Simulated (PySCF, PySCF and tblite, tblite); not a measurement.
# PhCHFCH2CH3 (C₉H₁₁F): conformers and averaged spectra, part 2 of 3

PySCF and tblite. Atoms count from 0.

### 9 Shieldings, conformer 2: wB97X-D/pcSseg-1 in chloroform

The job: settings as JSON, then the geometry in Å.

```
{"job": {"xc": "wB97X-D", "basis": "pcSseg-1", "solvent": "chloroform", "kind": "nmr", "pop": false}, "charge": 0, "multiplicity": 1}
C      3.263597    -0.609203     0.285127
C      1.748983    -0.684890     0.369929
C      1.055867     0.480875    -0.317194
F      1.440697     0.493678    -1.645112
C     -0.445127     0.402662    -0.219695
C     -1.197563    -0.139858    -1.263935
C     -2.581625    -0.256150    -1.145607
C     -3.226133     0.167168     0.015682
C     -2.479632     0.714256     1.059197
C     -1.097009     0.833441     0.939559
H      3.649424     0.284340     0.801892
H      3.733387    -1.491198     0.744671
H      3.589834    -0.555631    -0.763608
H      1.412514    -0.710759     1.419518
H      1.376794    -1.613412    -0.095161
H      1.403237     1.432418     0.126829
H     -0.687847    -0.458899    -2.174928
H     -3.162117    -0.679257    -1.969345
H     -4.311315     0.076772     0.106136
H     -2.978257     1.057473     1.969009
H     -0.516630     1.273121     1.756568
```

The log of the run:

```text
coarse grid: 17680 points
cycle   1  E = -449.0999770443  dE =  1.779e+00  |g| = 5.460e-01  |ddm| = 4.220e+00
cycle   2  E = -449.1118912180  dE = -1.191e-02  |g| = 5.778e-01  |ddm| = 8.995e-01
cycle   3  E = -449.1614014208  dE = -4.951e-02  |g| = 5.234e-02  |ddm| = 4.067e-01
cycle   4  E = -449.1619139455  dE = -5.125e-04  |g| = 2.546e-02  |ddm| = 7.625e-02
cycle   5  E = -449.1620655086  dE = -1.516e-04  |g| = 3.794e-03  |ddm| = 3.164e-02
cycle   6  E = -449.1620692951  dE = -3.787e-06  |g| = 1.192e-03  |ddm| = 5.154e-03
final grid: 171568 points
cycle   7  E = -449.2315899793  dE = -2.777e-04  |g| = 6.605e-03  |ddm| = 6.328e-02
cycle   8  E = -449.2315923306  dE = -2.351e-06  |g| = 6.641e-03  |ddm| = 1.326e-02
cycle   9  E = -449.2315984446  dE = -6.114e-06  |g| = 6.846e-04  |ddm| = 4.630e-03
cycle  10  E = -449.2315985737  dE = -1.291e-07  |g| = 1.912e-04  |ddm| = 1.618e-03
cycle  11  E = -449.2315985831  dE = -9.453e-09  |g| = 5.909e-05  |ddm| = 2.777e-04
cycle  12  E = -449.2315985844  dE = -1.250e-09  |g| = 1.526e-05  |ddm| = 1.277e-04
cycle  13  E = -449.2315985845  dE = -7.526e-11  |g| = 6.464e-06  |ddm| = 3.246e-05
converged SCF energy = -449.2315985845

GIAO shielding tensors (ppm)
atom      isotropic    diamagn.    paramagn.     s11        s22        s33       span
  0 C      172.192     243.936     -71.744    160.480    170.206    185.891     25.411
  1 C      147.509     250.786    -103.277    131.429    142.912    168.186     36.757
  2 C       88.343     244.192    -155.849     60.791     74.521    129.718     68.927
  3 F      404.986     476.942     -71.955    384.226    408.461    422.272     38.047
  4 C       33.681     262.954    -229.273    -61.902     -0.470    163.415    225.317
  5 C       54.399     250.228    -195.829    -55.442     35.452    183.187    238.629
  6 C       48.831     254.616    -205.785    -64.275     33.400    177.370    241.645
  7 C       50.211     254.851    -204.640    -61.323     35.105    176.852    238.174
  8 C       49.473     254.518    -205.045    -63.335     34.674    177.080    240.415
  9 C       53.394     252.370    -198.976    -53.085     40.353    172.913    225.997
 10 H       30.269      27.751       2.518     25.945     28.155     36.707     10.762
 11 H       30.182      26.351       3.830     25.760     27.168     37.616     11.856
 12 H       29.876      28.088       1.788     24.697     29.571     35.361     10.664
 13 H       29.923      32.892      -2.969     24.232     31.136     34.400     10.168
 14 H       29.854      32.859      -3.006     25.426     31.254     32.881      7.455
 15 H       26.032      32.347      -6.315     22.843     25.413     29.839      6.996
 16 H       23.569      33.087      -9.517     19.111     22.056     29.541     10.430
 17 H       23.663      29.374      -5.711     20.112     24.208     26.667      6.554
 18 H       23.803      28.358      -4.555     20.427     24.728     26.253      5.826
 19 H       23.741      29.559      -5.818     20.245     24.350     26.629      6.384
 20 H       24.028      33.290      -9.262     20.066     22.982     29.037      8.971
```

It took 47 s on 1 thread of Arm Neoverse V2, shared host; peak memory 1.3 GiB.

In short: HOMO -8.97 eV, LUMO 1.38 eV; dipole 2.04 D.

### 10 Single-point energy, conformer 2: PBE0/def2-SVPD in chloroform

The job, as its differences from that of step 9:

```diff
@@ -1,2 +1,2 @@
-{"job": {"xc": "wB97X-D", "basis": "pcSseg-1", "solvent": "chloroform", "kind": "nmr", "pop": false}, "charge": 0, "multiplicity": 1}
+{"job": {"xc": "PBE0", "basis": "def2-SVPD", "solvent": "chloroform", "kind": "sp"}, "charge": 0, "multiplicity": 1}
 C      3.263597    -0.609203     0.285127
```

The log of the run:

```text
coarse grid: 17680 points
cycle   1  E = -448.4871012954  dE =  1.270e+00  |g| = 5.237e-01  |ddm| = 1.685e+01
cycle   2  E = -448.4642191500  dE =  2.288e-02  |g| = 6.602e-01  |ddm| = 3.059e+00
cycle   3  E = -448.5478194763  dE = -8.360e-02  |g| = 7.835e-02  |ddm| = 1.289e+00
cycle   4  E = -448.5488304253  dE = -1.011e-03  |g| = 3.645e-02  |ddm| = 2.911e-01
cycle   5  E = -448.5491466567  dE = -3.162e-04  |g| = 8.427e-03  |ddm| = 1.285e-01
cycle   6  E = -448.5491624264  dE = -1.577e-05  |g| = 3.596e-03  |ddm| = 3.589e-02
cycle   7  E = -448.5491657444  dE = -3.318e-06  |g| = 3.978e-04  |ddm| = 1.116e-02
final grid: 171568 points
cycle   8  E = -448.6153785107  dE = -5.484e-05  |g| = 8.148e-03  |ddm| = 4.298e-01
cycle   9  E = -448.6153750681  dE =  3.443e-06  |g| = 9.378e-03  |ddm| = 8.558e-02
cycle  10  E = -448.6153961499  dE = -2.108e-05  |g| = 1.126e-03  |ddm| = 2.826e-02
cycle  11  E = -448.6153963635  dE = -2.136e-07  |g| = 2.456e-04  |ddm| = 2.381e-03
cycle  12  E = -448.6153963734  dE = -9.991e-09  |g| = 6.755e-05  |ddm| = 9.674e-04
cycle  13  E = -448.6153963743  dE = -8.656e-10  |g| = 3.545e-05  |ddm| = 3.683e-04
cycle  14  E = -448.6153963746  dE = -3.361e-10  |g| = 6.887e-06  |ddm| = 1.335e-04
converged SCF energy = -448.6153963746
```

Run time: 29 s. Hardware: 1 thread of Arm Neoverse V2, shared host; peak memory 1.3 GiB.

In short: HOMO -7.20 eV, LUMO -0.39 eV; dipole 2.08 D.

### 11 Shieldings, conformer 3: wB97X-D/pcSseg-1 in chloroform

The job: settings as JSON, then the geometry in Å.

```
{"job": {"xc": "wB97X-D", "basis": "pcSseg-1", "solvent": "chloroform", "kind": "nmr", "pop": false}, "charge": 0, "multiplicity": 1}
C      2.368452     0.480672     0.665562
C      2.030397     0.310379    -0.805927
C      0.947117    -0.729229    -1.066680
F      1.399693    -1.955494    -0.618236
C     -0.369198    -0.400141    -0.407478
C     -1.149058     0.653827    -0.894725
C     -2.349044     0.991259    -0.274461
C     -2.785239     0.275632     0.840946
C     -2.015380    -0.779501     1.326019
C     -0.813534    -1.117531     0.704877
H      3.184491     1.205697     0.800414
H      1.499366     0.837605     1.239465
H      2.690169    -0.476114     1.102850
H      2.926184     0.005123    -1.372217
H      1.695754     1.266455    -1.241737
H      0.789880    -0.823493    -2.156320
H     -0.817879     1.214513    -1.774076
H     -2.950598     1.814613    -0.667172
H     -3.727515     0.538442     1.327349
H     -2.352956    -1.347954     2.196224
H     -0.210023    -1.947817     1.074850
```

The log of the run:

```text
coarse grid: 17680 points
cycle   1  E = -449.0967928537  dE =  1.782e+00  |g| = 5.463e-01  |ddm| = 4.215e+00
cycle   2  E = -449.1085732616  dE = -1.178e-02  |g| = 5.783e-01  |ddm| = 9.130e-01
cycle   3  E = -449.1583343655  dE = -4.976e-02  |g| = 5.276e-02  |ddm| = 4.154e-01
cycle   4  E = -449.1588377632  dE = -5.034e-04  |g| = 2.667e-02  |ddm| = 7.794e-02
cycle   5  E = -449.1590021744  dE = -1.644e-04  |g| = 3.938e-03  |ddm| = 3.257e-02
cycle   6  E = -449.1590062131  dE = -4.039e-06  |g| = 1.302e-03  |ddm| = 5.521e-03
final grid: 171568 points
cycle   7  E = -449.2311834664  dE = -2.294e-04  |g| = 6.255e-03  |ddm| = 6.404e-02
cycle   8  E = -449.2311855172  dE = -2.051e-06  |g| = 6.376e-03  |ddm| = 1.304e-02
cycle   9  E = -449.2311915927  dE = -6.076e-06  |g| = 6.368e-04  |ddm| = 4.738e-03
cycle  10  E = -449.2311916852  dE = -9.247e-08  |g| = 2.927e-04  |ddm| = 1.497e-03
cycle  11  E = -449.2311917062  dE = -2.096e-08  |g| = 4.151e-05  |ddm| = 3.121e-04
cycle  12  E = -449.2311917069  dE = -7.861e-10  |g| = 1.557e-05  |ddm| = 1.228e-04
converged SCF energy = -449.2311917069

GIAO shielding tensors (ppm)
atom      isotropic    diamagn.    paramagn.     s11        s22        s33       span
  0 C      177.848     247.636     -69.787    171.064    179.010    183.472     12.408
  1 C      152.254     249.676     -97.422    135.544    153.444    167.775     32.232
  2 C       90.707     241.133    -150.426     59.849     73.482    138.789     78.940
  3 F      407.113     476.627     -69.513    359.439    419.068    442.833     83.394
  4 C       35.911     264.426    -228.515    -63.386      7.363    163.757    227.144
  5 C       53.918     252.303    -198.385    -53.024     39.962    174.815    227.839
  6 C       49.243     254.356    -205.113    -64.311     34.888    177.152    241.463
  7 C       50.525     254.705    -204.180    -60.806     35.555    176.827    237.633
  8 C       49.395     254.437    -205.042    -63.820     34.621    177.383    241.202
  9 C       52.927     250.231    -197.304    -59.818     35.139    183.460    243.278
 10 H       30.624      27.735       2.889     25.708     27.473     38.690     12.982
 11 H       31.072      31.734      -0.662     25.511     32.671     35.035      9.524
 12 H       30.366      30.005       0.361     25.764     29.160     36.174     10.410
 13 H       29.222      29.080       0.142     25.265     27.114     35.287     10.022
 14 H       29.803      31.740      -1.937     25.388     28.465     35.558     10.170
 15 H       25.509      30.269      -4.760     22.115     25.454     28.958      6.843
 16 H       24.042      32.823      -8.781     20.089     22.929     29.108      9.019
 17 H       23.706      29.586      -5.880     20.237     24.319     26.563      6.326
 18 H       23.791      28.729      -4.938     20.419     24.752     26.203      5.784
 19 H       23.668      29.608      -5.941     20.123     24.220     26.660      6.537
 20 H       23.572      32.952      -9.379     19.319     21.940     29.458     10.139
```

Run time: 48 s. Hardware: 1 thread of Arm Neoverse V2, shared host; peak memory 1.3 GiB.

Key values: HOMO -8.95 eV, LUMO 1.37 eV; dipole 2.04 D.

### 12 Single-point energy, conformer 3: PBE0/def2-SVPD in chloroform

The job, as its differences from that of step 11:

```diff
@@ -1,2 +1,2 @@
-{"job": {"xc": "wB97X-D", "basis": "pcSseg-1", "solvent": "chloroform", "kind": "nmr", "pop": false}, "charge": 0, "multiplicity": 1}
+{"job": {"xc": "PBE0", "basis": "def2-SVPD", "solvent": "chloroform", "kind": "sp"}, "charge": 0, "multiplicity": 1}
 C      2.368452     0.480672     0.665562
```

The log of the run:

```text
coarse grid: 17680 points
cycle   1  E = -448.4859311262  dE =  1.270e+00  |g| = 5.259e-01  |ddm| = 1.627e+01
cycle   2  E = -448.4623154721  dE =  2.362e-02  |g| = 6.631e-01  |ddm| = 3.111e+00
cycle   3  E = -448.5474468196  dE = -8.513e-02  |g| = 7.467e-02  |ddm| = 1.392e+00
cycle   4  E = -448.5482879663  dE = -8.411e-04  |g| = 3.787e-02  |ddm| = 2.663e-01
cycle   5  E = -448.5486227847  dE = -3.348e-04  |g| = 8.223e-03  |ddm| = 1.261e-01
cycle   6  E = -448.5486372108  dE = -1.443e-05  |g| = 3.746e-03  |ddm| = 3.818e-02
cycle   7  E = -448.5486408672  dE = -3.656e-06  |g| = 3.849e-04  |ddm| = 1.123e-02
final grid: 171568 points
cycle   8  E = -448.6147566492  dE = -6.502e-05  |g| = 8.512e-03  |ddm| = 5.898e-01
cycle   9  E = -448.6147519158  dE =  4.733e-06  |g| = 9.958e-03  |ddm| = 9.381e-02
cycle  10  E = -448.6147756848  dE = -2.377e-05  |g| = 1.185e-03  |ddm| = 2.865e-02
cycle  11  E = -448.6147759247  dE = -2.399e-07  |g| = 3.013e-04  |ddm| = 2.825e-03
cycle  12  E = -448.6147759411  dE = -1.641e-08  |g| = 9.410e-05  |ddm| = 1.245e-03
cycle  13  E = -448.6147759431  dE = -1.945e-09  |g| = 4.381e-05  |ddm| = 4.722e-04
cycle  14  E = -448.6147759436  dE = -5.172e-10  |g| = 7.836e-06  |ddm| = 1.785e-04
converged SCF energy = -448.6147759436
```

It took 29 s on 1 thread of Arm Neoverse V2, shared host; peak memory 1.2 GiB.

This run: HOMO -7.18 eV, LUMO -0.40 eV; dipole 2.07 D.

### 13 Couplings, conformer 1: B3LYP/pcJ-1+pcSseg-1

The job: settings as JSON, then the geometry in Å.

```
{"job": {"xc": "B3LYP", "basis": {"default": "pcSseg-1", "H": "pcJ-1", "F": "pcJ-1"}, "nuclei": ["H", "F", "P", "Si", "B"], "kind": "j"}, "charge": 0, "multiplicity": 1}
C     -2.197027    -0.627694     1.160058
C     -2.094495     0.580385     0.245936
C     -1.196711     0.377650    -0.967602
F     -1.308744     1.504319    -1.760649
C      0.250066     0.153904    -0.613763
C      1.099547     1.248520    -0.426366
C      2.426342     1.053404    -0.050765
C      2.918163    -0.237189     0.145274
C      2.078284    -1.332907    -0.046611
C      0.752418    -1.137108    -0.430199
H     -1.220837    -0.893469     1.593090
H     -2.887463    -0.427831     1.992133
H     -2.576083    -1.511696     0.621848
H     -1.714032     1.453659     0.802421
H     -3.090053     0.859040    -0.137363
H     -1.564123    -0.480967    -1.559417
H      0.712744     2.255831    -0.594730
H      3.083652     1.915578     0.087094
H      3.959235    -0.389039     0.439996
H      2.459337    -2.347333     0.094011
H      0.100859    -2.000119    -0.594869
```

The log of the run:

```text
coarse grid: 17680 points
cycle   1  E = -449.2400283909  dE =  1.259e+00  |g| = 6.315e-01  |ddm| = 4.045e+00
cycle   2  E = -449.1938402439  dE =  4.619e-02  |g| = 8.463e-01  |ddm| = 1.297e+00
cycle   3  E = -449.3241366396  dE = -1.303e-01  |g| = 9.404e-02  |ddm| = 7.511e-01
cycle   4  E = -449.3253743976  dE = -1.238e-03  |g| = 5.057e-02  |ddm| = 1.245e-01
cycle   5  E = -449.3259390166  dE = -5.646e-04  |g| = 1.373e-02  |ddm| = 6.071e-02
cycle   6  E = -449.3259819845  dE = -4.297e-05  |g| = 5.730e-03  |ddm| = 1.662e-02
cycle   7  E = -449.3259902924  dE = -8.308e-06  |g| = 8.884e-04  |ddm| = 5.519e-03
final grid: 171568 points
cycle   8  E = -449.4101408916  dE = -8.918e-05  |g| = 7.724e-03  |ddm| = 4.518e-02
cycle   9  E = -449.4101302566  dE =  1.063e-05  |g| = 1.083e-02  |ddm| = 1.644e-02
cycle  10  E = -449.4101541701  dE = -2.391e-05  |g| = 1.179e-03  |ddm| = 9.999e-03
cycle  11  E = -449.4101543945  dE = -2.243e-07  |g| = 3.367e-04  |ddm| = 1.299e-03
cycle  12  E = -449.4101544137  dE = -1.922e-08  |g| = 1.474e-04  |ddm| = 3.874e-04
cycle  13  E = -449.4101544195  dE = -5.784e-09  |g| = 3.693e-05  |ddm| = 1.736e-04
cycle  14  E = -449.4101544198  dE = -3.442e-10  |g| = 9.018e-06  |ddm| = 4.092e-05
converged SCF energy = -449.4101544198

Indirect spin-spin couplings (Hz)
  i      j    bonds     total        FC       PSO       DSO        SD
  3 F   10 H    4     -2.134    -1.347     0.346    -1.099    -0.034
  3 F   11 H    4      3.067     3.149     0.978    -1.165     0.105
  3 F   12 H    4     -1.549    -1.447     0.762    -0.938     0.074
  3 F   13 H    3      7.163     6.596     0.874     0.130    -0.437
  3 F   14 H    3     10.520     9.806     1.027     0.332    -0.645
  3 F   15 H    2     53.532    48.843     8.858    -0.698    -3.472
  3 F   16 H    4      2.119     2.383    -1.732     1.504    -0.035
  3 F   17 H    5      0.192     0.248     0.465    -0.592     0.071
  3 F   18 H    6     -0.606    -0.538     0.807    -0.893     0.019
  3 F   19 H    5      1.100     1.089     0.995    -0.984    -0.002
  3 F   20 H    4     -1.472    -0.881     0.449    -0.891    -0.149
 10 H   11 H    2    -14.908   -14.793     2.228    -2.342         -
 10 H   12 H    2    -13.538   -13.449     2.088    -2.178         -
 10 H   13 H    3      4.597     4.662     0.096    -0.160         -
 10 H   14 H    3     17.253    17.625     2.227    -2.599         -
 10 H   15 H    4     -0.257    -0.182     0.240    -0.315         -
 10 H   20 H    6      0.468     0.223    -1.244     1.489         -
 11 H   12 H    2    -14.886   -14.759     2.290    -2.417         -
 11 H   13 H    3      3.844     3.949     0.238    -0.343         -
 11 H   14 H    3      4.755     4.860     0.234    -0.339         -
 11 H   15 H    4     -0.651    -0.473     1.105    -1.284         -
 11 H   20 H    6      0.277     0.357     0.585    -0.665         -
 12 H   13 H    3     16.881    17.256     2.234    -2.609         -
 12 H   14 H    3      3.832     3.938     0.316    -0.423         -
 12 H   20 H    6      0.307     0.066    -1.276     1.517         -
 13 H   14 H    2    -14.038   -14.066     1.665    -1.637         -
 13 H   15 H    3     12.064    12.458     2.164    -2.559         -
 13 H   16 H    5      0.252     0.016    -1.331     1.567         -
 13 H   19 H    6     -0.155    -0.007     0.654    -0.801         -
 14 H   15 H    3      4.691     4.706    -0.010    -0.005         -
 14 H   18 H    7     -0.315    -0.156     0.796    -0.954         -
 15 H   16 H    4     -0.965    -0.726     1.367    -1.606         -
 15 H   17 H    5      0.383     0.593     1.058    -1.268         -
 15 H   18 H    6     -0.597    -0.409     0.858    -1.046         -
 15 H   20 H    4     -0.366    -0.700    -1.754     2.089         -
 16 H   17 H    3      8.790     8.980    -0.016    -0.174         -
 16 H   18 H    4      0.855     1.155     1.401    -1.702         -
 16 H   19 H    5      0.384     0.695     1.430    -1.741         -
 16 H   20 H    4      1.437     1.756     1.494    -1.812         -
 17 H   18 H    3      8.233     8.465     0.165    -0.397         -
 17 H   19 H    4      0.833     1.153     1.480    -1.801         -
 17 H   20 H    5      0.381     0.696     1.442    -1.757         -
 18 H   19 H    3      8.308     8.544     0.167    -0.402         -
 18 H   20 H    4      0.790     1.095     1.422    -1.726         -
 19 H   20 H    3      8.504     8.705    -0.003    -0.199         -
```

Wall time 94 s (1 thread of Arm Neoverse V2, shared host); peak memory 1.4 GiB.

This run: HOMO -7.00 eV, LUMO -0.55 eV; dipole 1.77 D.

[end of part 2 of 3]
